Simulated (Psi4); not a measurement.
**HF/def2-QZVP (density fitting, core potential, sweep point 5) run of InSiNH6 (SMILES N[SiH2][InH2])**

Aim: the vertical ionisation energy of InSiNH6 at HF/def2-QZVP (density fitting, core potential, sweep point 5), from 2 runs. 

The calculation is run with Psi4 1.11.

### 1 The structure to begin with

The species is InSiNH6 (9 atoms), meant as a singlet with charge 0. SMILES: `N[SiH2][InH2]`. The shape is that of a PBE0-D4/def2-TZVP optimisation. This is one conformer, not always the lowest.

Bond lengths: N1–Si2 1.729 Å, Si2–In3 2.572 Å, N1–H4 1.007 Å, N1–H5 1.008 Å, Si2–H6 1.491 Å, Si2–H7 1.501 Å, In3–H8 1.735 Å, In3–H9 1.730 Å. Some angles: N1–Si2–In3 109.0°, N1–Si2–H6 107.5°, N1–Si2–H7 115.0°, In3–Si2–H6 111.6°, In3–Si2–H7 108.8°, Si2–N1–H4 119.3°, Si2–N1–H5 120.1°, Si2–In3–H8 120.6°, Si2–In3–H9 122.7°, H6–Si2–H7 104.9°.

### 2 The energy at HF/def2-QZVP (density fitting, core potential, sweep point 5)

File h6innsi.in:

```
memory 1.6 GB

molecule {
  N     -0.891500     0.591400    -1.336400
  Si     0.373800     0.744000    -0.168700
  In     0.267200    -1.255400     1.446100
  H     -1.095600    -0.314200    -1.726600
  H     -1.035700     1.316000    -2.022500
  H      0.170000     2.036500     0.545200
  H      1.758900     0.832100    -0.740700
  H     -0.551200    -2.716800     0.991900
  H      1.004100    -1.233700     3.011600
  symmetry c1
}

set {
  basis    def2-QZVP
  puream   true
  scf_type df
}

E, wfn = energy('hf', return_wfn=True)
```

Run with:

```console
$ psi4 h6innsi.in h6innsi.out -n 1
```

h6innsi.out:

```text
[...]
    !!!  WARNING: ECP capability is in beta. Please check occupations closely.  !!!
[...]
  Running in c1 symmetry.
[...]
  Nuclear repulsion =  171.526686821222199
[...]
  Multiplicity = 1
[...]
  Nalpha       = 24
  Nbeta        = 24
[...]
    Number of basis functions: 389
[...]
   @DF-RHF iter   1:  -535.96297657718674   -1.29788e+00   1.58299e-03 ADIIS/DIIS
[...]
   @DF-RHF iter   8:  -536.13395873753552   -1.69426e-07   2.00738e-07 DIIS
[...]
    Orbital Energies [Eh]
    ---------------------
    Doubly Occupied:
       1A    -68.774152     2A    -15.536143     3A     -6.119094
       4A     -5.376352     5A     -4.226143     6A     -4.225528
       7A     -4.225320     8A     -3.637089     9A     -3.627986
      10A     -3.627838    11A     -1.135305    12A     -1.024851
      13A     -1.017867    14A     -1.017579    15A     -1.014383
      16A     -1.011283    17A     -0.706997    18A     -0.658500
      19A     -0.554563    20A     -0.531834    21A     -0.486645
      22A     -0.405181    23A     -0.397861    24A     -0.345531
[...]
  @DF-RHF Final Energy:  -536.13395873753552
   => Energetics <=
    Nuclear Repulsion Energy =            171.5266868212221993
    One-Electron Energy =               -1155.9533846702247502
    Two-Electron Energy =                 448.2927391114669717
    Total Energy =                       -536.1339587375355222
[...]
 Multipole Moments:
 ------------------------------------------------------------------------------------
     Multipole            Electronic (a.u.)      Nuclear  (a.u.)        Total (a.u.)
 ------------------------------------------------------------------------------------
 L = 1.  Multiply by 2.5417464519 to convert [e a0] to [Debye]
 Dipole X            :          6.8604221           -6.9317618           -0.0713397
 Dipole Y            :        -41.6279618           41.6890252            0.0610634
 Dipole Z            :         43.5826374          -44.1356534           -0.5530159
 Magnitude           :                                                    0.5609320
[...]
```

Wall time 13 s (1 thread of Intel Xeon Platinum 8259CL at 2.50GHz (Skylake/Cascade Lake), shared host); peak memory 1 GiB.

### 3 The doublet cation at the same level

File input.dat:

```
memory 1.6 GB

molecule geom {
  1 2
  N     -0.891500     0.591400    -1.336400
  Si     0.373800     0.744000    -0.168700
  In     0.267200    -1.255400     1.446100
  H     -1.095600    -0.314200    -1.726600
  H     -1.035700     1.316000    -2.022500
  H      0.170000     2.036500     0.545200
  H      1.758900     0.832100    -0.740700
  H     -0.551200    -2.716800     0.991900
  H      1.004100    -1.233700     3.011600
  symmetry c1
}

set basis def2-QZVP
set reference uhf
set puream true
set scf_type df
set maxiter 100

e, wfn = energy("scf", return_wfn=True)
```

Run with:

```console
$ psi4 -i input.dat -o output.dat -n 1
```

output.dat:

```text
[...]
    !!!  WARNING: ECP capability is in beta. Please check occupations closely.  !!!
[...]
  Running in c1 symmetry.
[...]
  Nuclear repulsion =  171.526686821222199
[...]
  Multiplicity = 2
[...]
  Nalpha       = 24
  Nbeta        = 23
[...]
    Number of basis functions: 389
[...]
   @DF-UHF iter   1:  -535.68752260332258   -1.02242e+00   1.40497e-03 DIIS/ADIIS
[...]
   @DF-UHF iter  11:  -535.82633361932653   -8.29123e-07   6.53556e-07 DIIS
[...]
   @S^2 Observed:                7.684755895E-01
[...]
    Orbital Energies [Eh]
    ---------------------
    Alpha Occupied:
       1A    -69.017383     2A    -15.725900     3A     -6.362382
       4A     -5.615347     5A     -4.475443     6A     -4.466382
       7A     -4.465817     8A     -3.873478     9A     -3.872908
      10A     -3.863359    11A     -1.324755    12A     -1.265899
      13A     -1.259568    14A     -1.255230    15A     -1.252276
      16A     -1.250267    17A     -0.939717    18A     -0.845699
      19A     -0.772661    20A     -0.749905    21A     -0.696309
      22A     -0.623521    23A     -0.614018    24A     -0.592831
    Alpha Virtual:
      25A     -0.167940    26A     -0.096582    27A     -0.081818
[...]
  @DF-UHF Final Energy:  -535.82633361932653
   => Energetics <=
    Nuclear Repulsion Energy =            171.5266868212221993
    One-Electron Energy =               -1145.2048461342233168
    Two-Electron Energy =                 437.8518256936745274
    Total Energy =                       -535.8263336193265332
  UHF NO Occupations:
  HONO-2 :   22  A 1.9978154
  HONO-1 :   23  A 1.9955796
[...]
 Multipole Moments:
 ------------------------------------------------------------------------------------
     Multipole            Electronic (a.u.)      Nuclear  (a.u.)        Total (a.u.)
 ------------------------------------------------------------------------------------
 L = 1.  Multiply by 2.5417464519 to convert [e a0] to [Debye]
 Dipole X            :          7.0550328           -6.9317618            0.1232710
 Dipole Y            :        -40.9560993           41.6890252            0.7329258
 Dipole Z            :         43.0988438          -44.1356534           -1.0368096
 Magnitude           :                                                    1.2756764
[...]
```

It took 18 s on 1 thread of Intel Xeon Platinum 8259CL at 2.50GHz (Skylake/Cascade Lake), shared host; peak memory 0.99 GiB.

### 4 Results

At HF/def2-QZVP (density fitting, core potential, sweep point 5):

| quantity | value |
| --- | --- |
| singlet InSiNH6: total energy | -536.13396 Eh |
| singlet InSiNH6: dipole moment | 1.43 D |
| singlet InSiNH6: HOMO energy | -9.40 eV |
| singlet InSiNH6: LUMO energy | 0.44 eV |
| singlet InSiNH6: HOMO–LUMO gap | 9.84 eV |
| doublet cation: total energy | -535.82633 Eh |
| doublet cation: HOMO energy (highest over α and β) | -15.74 eV |
| doublet cation: LUMO energy (lowest over α and β) | -7.39 eV |
| doublet cation: ⟨S²⟩ | 0.768 |
| vertical ionisation energy (to the doublet cation) | 8.371 eV |

The vertical ionisation energy comes to 8.37 eV (808 kJ/mol). −ε(HOMO) before ionisation, 9.40 eV, is 1.03 eV above this ionisation energy.
